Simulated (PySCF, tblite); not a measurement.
# C₅H₁₂O₂Si: geometry, infrared bands and NMR shifts

Aim: predict the infrared bands and NMR shifts of C₅H₁₂O₂Si (`C[C@@]1(O[SiH3])CC[C@@H]1O`).

Computed with tblite 0.8.0 and PySCF 2.14.0, with density-fitted response routines of our own, on a single molecule in the gas phase. Atoms count from 0, in the outputs and in this text.

## 1. The molecule as given

20 atoms, charge 0, multiplicity 1; geometry from: force field or distance geometry start.

Bonds of the start (Å): C0–C1 1.54, C1–O2 1.47, O2–Si3 1.66, C1–C4 1.54, C4–C5 1.53, C5–C6 1.54, C6–O7 1.45, C6–C1 1.58, C0–H8 1.09, C0–H9 1.11, C0–H10 1.09, Si3–H11 1.48, Si3–H12 1.48, Si3–H13 1.47, C4–H14 1.10, C4–H15 1.09, C5–H16 1.09, C5–H17 1.09, C6–H18 1.10, O7–H19 0.98.

## 2. Geometry optimisation with GFN2-xTB

Job settings and geometry (Å):

```
{"job": {"kind": "relax", "xc": "GFN2-xTB", "basis": "xTB"}, "charge": 0, "multiplicity": 1}
C      0.063500    -1.818600     0.185900
C     -0.090600    -0.291300     0.109100
O      1.154300     0.373900     0.522300
Si     2.497800     0.391100    -0.457600
C     -0.854700     0.257700    -1.114800
C     -1.621000     1.197500    -0.174100
C     -1.321700     0.204700     0.965100
O     -0.994900     0.784800     2.255000
H      0.742100    -2.195200    -0.580600
H     -0.912000    -2.315800     0.033000
H      0.430300    -2.130000     1.164300
H      3.565700     1.159000     0.218100
H      2.951300    -1.007200    -0.660700
H      2.174600     1.006500    -1.755600
H     -0.273100     0.780500    -1.888600
H     -1.498600    -0.477000    -1.606800
H     -2.671400     1.348300    -0.407600
H     -1.145200     2.173200    -0.040500
H     -2.118800    -0.541500     1.091000
H     -0.082900     1.110100     2.140200
```

The run is started by

```sh
OMP_NUM_THREADS=1 python probes_run.py task.json out
```

One launch serves the whole session: the jobs run in the order shown.

The program printed:

```text
step      E/eV     max force
  0    -727.13938    2.253
  1    -727.30827    1.253
  2    -727.38501    0.693
  3    -727.42662    0.538
  4    -727.45040    0.465
  5    -727.46466    0.437
  6    -727.48557    0.379
  7    -727.50541    0.528
  8    -727.52433    0.438
  9    -727.53704    0.263
 10    -727.54619    0.245
 11    -727.55335    0.204
 12    -727.55940    0.191
 13    -727.56395    0.160
 14    -727.56739    0.139
 15    -727.57038    0.165
 16    -727.57323    0.154
 17    -727.57595    0.137
 18    -727.57842    0.102
 19    -727.58047    0.104
 20    -727.58214    0.091
 21    -727.58375    0.089
 22    -727.58577    0.098
 23    -727.58855    0.136
 24    -727.59177    0.135
 25    -727.59455    0.116
 26    -727.59654    0.105
 27    -727.59822    0.087
 28    -727.59992    0.112
 29    -727.60141    0.091
 30    -727.60250    0.086
 31    -727.60337    0.067
 32    -727.60426    0.076
 33    -727.60513    0.072
 34    -727.60583    0.056
 35    -727.60636    0.060
 36    -727.60688    0.058
 37    -727.60744    0.060
 38    -727.60794    0.048
 39    -727.60828    0.041
 40    -727.60851    0.033
 41    -727.60872    0.034
 42    -727.60894    0.042
 43    -727.60915    0.034
 44    -727.60933    0.026
 45    -727.60949    0.028
 46    -727.60963    0.036
 47    -727.60979    0.038
 48    -727.60993    0.028
 49    -727.61006    0.025
 50    -727.61017    0.024
 51    -727.61027    0.027
 52    -727.61037    0.027
 53    -727.61049    0.027
 54    -727.61061    0.023
 55    -727.61073    0.031
 56    -727.61087    0.034
 57    -727.61105    0.046
 58    -727.61131    0.049
 59    -727.61163    0.044
 60    -727.61191    0.038
 61    -727.61213    0.032
 62    -727.61233    0.034
 63    -727.61252    0.030
 64    -727.61272    0.040
 65    -727.61294    0.040
 66    -727.61317    0.041
 67    -727.61338    0.037
 68    -727.61352    0.020
 69    -727.61362    0.020
 70    -727.61372    0.023
 71    -727.61384    0.029
 72    -727.61399    0.031
 73    -727.61414    0.024
 74    -727.61427    0.030
 75    -727.61442    0.028
 76    -727.61462    0.033
 77    -727.61484    0.035
 78    -727.61503    0.025
 79    -727.61518    0.034
 80    -727.61530    0.029
 81    -727.61547    0.029
 82    -727.61564    0.031
 83    -727.61576    0.022
 84    -727.61583    0.021
 85    -727.61589    0.017
 86    -727.61595    0.015
 87    -727.61600    0.016
 88    -727.61604    0.011
 89    -727.61607    0.011
 90    -727.61610    0.010
```

Hardware: 1 thread of Arm Neoverse N1, shared host.

Along the way: (not every step is listed)

```csv
step,energy from step 0 (eV),largest force (eV/Å)
0,0.0000,2.2530
1,-0.1689,1.2525
2,-0.2456,0.6929
3,-0.2872,0.5383
4,-0.3110,0.4646
5,-0.3253,0.4366
6,-0.3462,0.3794
7,-0.3660,0.5283
8,-0.3850,0.4383
15,-0.4310,0.1647
22,-0.4464,0.0981
29,-0.4620,0.0915
36,-0.4675,0.0576
43,-0.4698,0.0338
50,-0.4708,0.0242
57,-0.4717,0.0460
64,-0.4733,0.0398
71,-0.4745,0.0292
78,-0.4757,0.0251
85,-0.4765,0.0168
86,-0.4766,0.0154
87,-0.4766,0.0156
88,-0.4767,0.0114
89,-0.4767,0.0112
90,-0.4767,0.0095
```

Distances of close pairs at the start and the end, largest changes first:

| bond | before (Å) | after (Å) | change (Å) |
| --- | --- | --- | --- |
| C1–O2 | 1.471 | 1.398 | -0.073 |
| C6–O7 | 1.452 | 1.389 | -0.063 |
| O2–Si3 | 1.663 | 1.618 | -0.045 |
| Si3–H11 | 1.479 | 1.455 | -0.024 |
| Si3–H12 | 1.484 | 1.464 | -0.020 |
| C0–H9 | 1.106 | 1.087 | -0.019 |
| C0–C1 | 1.537 | 1.518 | -0.019 |
| C1–C6 | 1.579 | 1.562 | -0.018 |

The next job starts from the end point, and lists it.

## 3. Infrared spectrum with GFN2-xTB

Job settings and geometry (Å):

```
{"job": {"kind": "ir", "xc": "GFN2-xTB", "basis": "xTB"}, "charge": 0, "multiplicity": 1}
C     -0.018079    -1.838207     0.076523
C     -0.132527    -0.324217     0.091586
O      1.097266     0.277039     0.373035
Si     2.523290     0.292366    -0.390651
C     -0.856522     0.319937    -1.110929
C     -1.768392     1.100944    -0.153772
C     -1.211894     0.287796     1.039638
O     -0.731516     0.996058     2.133270
H      0.605112    -2.151025    -0.758745
H     -1.001250    -2.289897    -0.023400
H      0.437365    -2.179690     1.003188
H      3.250335     1.158172     0.525560
H      3.103423    -1.046728    -0.508891
H      2.411138     0.857800    -1.739095
H     -0.210374     0.925521    -1.741460
H     -1.381206    -0.408818    -1.723977
H     -2.836790     1.003337    -0.326815
H     -1.510766     2.154959    -0.077491
H     -1.918822    -0.452465     1.420100
H      0.145061     1.327795     1.889290
```

The program printed:

```text
mode    cm-1     km/mol
  1      31.0      0.02
  2      58.0      0.48
  3     129.5      0.60
  4     133.1      0.30
  5     198.4      1.43
  6     234.0     10.27
  7     270.3      3.11
  8     357.0     26.42
  9     362.9     75.86
 10     408.2     47.27
 11     447.6      5.89
 12     522.1      4.78
 13     604.8     28.02
 14     617.4     83.44
 15     666.6     43.86
 16     738.7     62.71
 17     752.3    214.09
 18     805.8     25.68
 19     809.0    209.77
 20     838.4    222.54
 21     861.9    124.84
 22     932.0      1.33
 23     949.2     16.54
 24     987.1      4.70
 25    1036.9      5.41
 26    1056.1    113.13
 27    1076.2     24.12
 28    1130.9    147.28
 29    1141.6     28.31
 30    1163.6     16.96
 31    1177.8     11.28
 32    1208.4     59.53
 33    1234.6    117.04
 34    1237.2     22.78
 35    1257.5     12.58
 36    1271.5     10.55
 37    1350.0    115.12
 38    1392.3     11.32
 39    1454.8      0.84
 40    1472.2      4.26
 41    1481.6      3.08
 42    1484.9      2.52
 43    2215.8    384.88
 44    2254.2    214.97
 45    2331.1    256.02
 46    2963.6     33.29
 47    3011.0      1.03
 48    3021.4     16.62
 49    3025.1     37.91
 50    3026.2     41.47
 51    3028.2     51.71
 52    3037.8     20.94
 53    3044.1     34.95
 54    3458.5     55.19
```

Hardware: 1 thread of Arm Neoverse N1, shared host.

The strongest bands and the atoms that carry them (share of the mass-weighted mode):

```
cm⁻¹  km/mol                                 atoms
 752   214.1          H11 60 %, H13 18 %, H12 17 %
 809   209.8          H12 33 %, H13 32 %, H11 23 %
 838   222.5          H13 38 %, H12 35 %, H11 10 %
 862   124.8  H16 13 %, Si3 11 %, C5 11 %, C1 10 %
1131   147.3   H18 25 %, O7 16 %, C6 13 %, C1 12 %
2216   384.9                    H13 74 %, H12 22 %
2254   215.0                    H12 75 %, H13 23 %
2331   256.0                              H11 96 %
```

## 4. Nuclear shieldings: PBE0/pcSseg-1

The job, as its differences from that of step 3:

```diff
@@ -1,2 +1,2 @@
-{"job": {"kind": "ir", "xc": "GFN2-xTB", "basis": "xTB"}, "charge": 0, "multiplicity": 1}
+{"job": {"kind": "nmr", "xc": "PBE0", "basis": "pcSseg-1"}, "charge": 0, "multiplicity": 1}
 C     -0.018079    -1.838207     0.076523
```

Method: GIAO PBE0/pcSseg-1 NMR shielding, non-relativistic, gas phase.

The program printed:

```text
coarse grid: 16672 points
cycle   1  E = -636.9062152574  dE =  1.075e+00  |g| = 8.719e-01  |ddm| = 3.969e+00
cycle   2  E = -636.7636136481  dE =  1.426e-01  |g| = 1.252e+00  |ddm| = 1.722e+00
cycle   3  E = -637.0436562648  dE = -2.800e-01  |g| = 1.289e-01  |ddm| = 1.163e+00
cycle   4  E = -637.0466259937  dE = -2.970e-03  |g| = 4.649e-02  |ddm| = 1.380e-01
cycle   5  E = -637.0470559165  dE = -4.299e-04  |g| = 1.135e-02  |ddm| = 4.147e-02
cycle   6  E = -637.0470741074  dE = -1.819e-05  |g| = 4.442e-03  |ddm| = 1.135e-02
cycle   7  E = -637.0470779527  dE = -3.845e-06  |g| = 4.915e-04  |ddm| = 3.897e-03
final grid: 154848 points
cycle   8  E = -637.1169976532  dE = -4.213e-05  |g| = 1.315e-02  |ddm| = 4.035e-02
cycle   9  E = -637.1169594989  dE =  3.815e-05  |g| = 1.946e-02  |ddm| = 2.423e-02
cycle  10  E = -637.1170314681  dE = -7.197e-05  |g| = 1.243e-03  |ddm| = 1.491e-02
cycle  11  E = -637.1170317903  dE = -3.222e-07  |g| = 2.467e-04  |ddm| = 1.330e-03
cycle  12  E = -637.1170318014  dE = -1.116e-08  |g| = 1.063e-04  |ddm| = 3.211e-04
cycle  13  E = -637.1170318034  dE = -1.985e-09  |g| = 3.277e-05  |ddm| = 1.084e-04
cycle  14  E = -637.1170318036  dE = -1.939e-10  |g| = 5.994e-06  |ddm| = 3.139e-05
converged SCF energy = -637.1170318036

GIAO shielding tensors (ppm)
atom      isotropic    diamagn.    paramagn.     s11        s22        s33       span
  0 C      159.080     247.922     -88.841    141.804    151.292    184.145     42.340
  1 C      108.377     243.755    -135.378     93.641     99.739    131.750     38.109
  2 O      295.685     400.507    -104.822    228.806    317.828    340.422    111.615
  3 Si     398.410     881.092    -482.681    354.720    369.872    470.640    115.920
  4 C      159.401     250.026     -90.625    139.478    157.348    181.378     41.900
  5 C      157.662     252.378     -94.716    135.995    153.274    183.717     47.722
  6 C      112.741     247.582    -134.841     90.519    110.020    137.685     47.166
  7 O      286.859     389.426    -102.567    256.391    296.784    307.402     51.011
  8 H       30.205      31.319      -1.114     26.105     29.111     35.399      9.294
  9 H       30.600      31.132      -0.531     26.841     28.714     36.245      9.404
 10 H       30.377      30.640      -0.262     26.812     27.992     36.329      9.517
 11 H       26.862      29.911      -3.049     22.684     25.291     32.613      9.929
 12 H       26.717      29.851      -3.134     22.881     25.278     31.992      9.111
 13 H       26.656      30.256      -3.600     23.016     25.246     31.707      8.690
 14 H       29.658      32.199      -2.541     26.034     28.382     34.557      8.523
 15 H       30.239      32.258      -2.019     27.101     28.514     35.103      8.002
 16 H       29.477      29.972      -0.496     26.095     26.819     35.516      9.421
 17 H       30.011      30.804      -0.793     27.202     27.743     35.087      7.884
 18 H       27.877      32.034      -4.157     24.814     28.030     30.786      5.972
 19 H       29.074      34.164      -5.090     18.569     29.912     38.742     20.173
```

Run time: 73 s. Hardware: 1 thread of Arm Neoverse N1, shared host; peak memory 0.9 GiB.

Shifts follow as δ = σ(reference) − σ, with reference shieldings (ppm) from runs at the same level and on the same kind of geometry: 1H TMS 31.72, 13C TMS 186.9, 29Si TMS 349.2, 17O H2O 336.1. The references are single molecules in the gas phase, so shifts against H2O, NH3, PH3, H3PO4 or CFCl3 are not on the usual liquid scales and can be off by tens of ppm. Atoms listed in one row are averaged.

| atoms | environment | σ (ppm) | δ (ppm) | δ scaled to CDCl3 |
| --- | --- | --- | --- | --- |
| C1 | fully substituted sp3 carbon bonded to O | 108.4 | 78.5 | 74.7 |
| C6 | sp3 CH bonded to O | 112.7 | 74.2 | 70.5 |
| C5 | sp3 CH2 in a ring | 157.7 | 29.3 | 26.6 |
| C0 | methyl carbon | 159.1 | 27.8 | 25.3 |
| C4 | sp3 CH2 in a ring | 159.4 | 27.5 | 24.9 |
| H11, H12, H13 | hydrogen on a silicon bonded to O | 26.75 | 4.97 | – |
| H18 | hydrogen on an sp3 CH bonded to O | 27.88 | 3.84 | 3.73 |
| H19 | hydrogen on an alcohol oxygen | 29.07 | 2.64 | – |
| H16 | hydrogen on an sp3 CH2 in a ring | 29.48 | 2.24 | 2.22 |
| H14 | hydrogen on an sp3 CH2 in a ring | 29.66 | 2.06 | 2.05 |
| H17 | hydrogen on an sp3 CH2 in a ring | 30.01 | 1.71 | 1.71 |
| H15 | hydrogen on an sp3 CH2 in a ring | 30.24 | 1.48 | 1.50 |
| H8, H9, H10 | hydrogen on a methyl carbon | 30.39 | 1.32 | 1.35 |
| O7 | alcohol oxygen | 286.9 | 49.2 | – |
| O2 | oxygen bonded to C, Si | 295.7 | 40.4 | – |
| Si3 | silicon bonded to O, 3 H | 398.4 | -49.3 | – |

The scaled column applies a straight-line fit of computed shieldings to shifts measured in CDCl3 (root-mean-square error 0.16 ppm for H, 1.9 ppm for C).

Charges from the same density, by scheme (e):

```
atoms  Mulliken    IAO  Hirshfeld  ESP fit
   C0     -0.16  -0.44      -0.13    -0.68
   C1     -0.13   0.21       0.09     0.29
   O2     -0.66  -0.64      -0.20    -0.42
  Si3      0.70   0.87       0.38     0.57
   C4     -0.11  -0.29      -0.09    -0.17
   C5     -0.18  -0.30      -0.09    -0.27
   C6      0.15   0.09       0.04     0.39
   O7     -0.43  -0.54      -0.24    -0.68
```

Mayer bond orders: C0–C1 1.03, C1–O2 0.80, O2–Si3 0.95, C1–C4 0.99, C4–C5 1.06, C5–C6 1.01, C6–O7 1.00, C6–C1 0.92.

Ring of atoms C1, C4, C5, C6: NICS(0) -0.7, NICS(1) -1.2, NICS(1)zz 2.9 ppm (means of both faces).

The two faces differ (NICS(1)zz 0.0 and 5.8 ppm).

## 5. What came out

| quantity | value |
| --- | --- |
| strongest single infrared mode (GFN2-xTB) | 2216 cm⁻¹, 385 km/mol |
| zero-point energy (GFN2-xTB) | 99.7 kcal/mol |
| 13C shifts against TMS (PBE0/pcSseg-1) | 78.5, 74.2, 29.3, 27.8, 27.5 ppm |
| 1H shifts against TMS (PBE0/pcSseg-1, means over atoms taken as alike) | 4.97, 3.84, 2.64, 2.24, 2.06, 1.71, 1.48, 1.32 ppm |
| 17O shifts against H2O (PBE0/pcSseg-1) | 49.2, 40.4 ppm |
| 29Si shifts against TMS (PBE0/pcSseg-1) | -49.3 ppm |

Over 90 steps the energy fell by 0.477 eV; of the close pairs, C1–O2 changed most, 1.471 to 1.398 Å. No mode is imaginary among the 54: a minimum at this level. The strongest single mode, at 2216 cm⁻¹, moves mainly H13. Unscaled tight-binding wavenumbers are off by several per cent, some by more. Its intensities can rank the bands wrongly. C1 (fully substituted sp3 carbon bonded to O) lies farthest downfield among carbon, at 78.5 ppm; pulled downfield by the heteroatom.
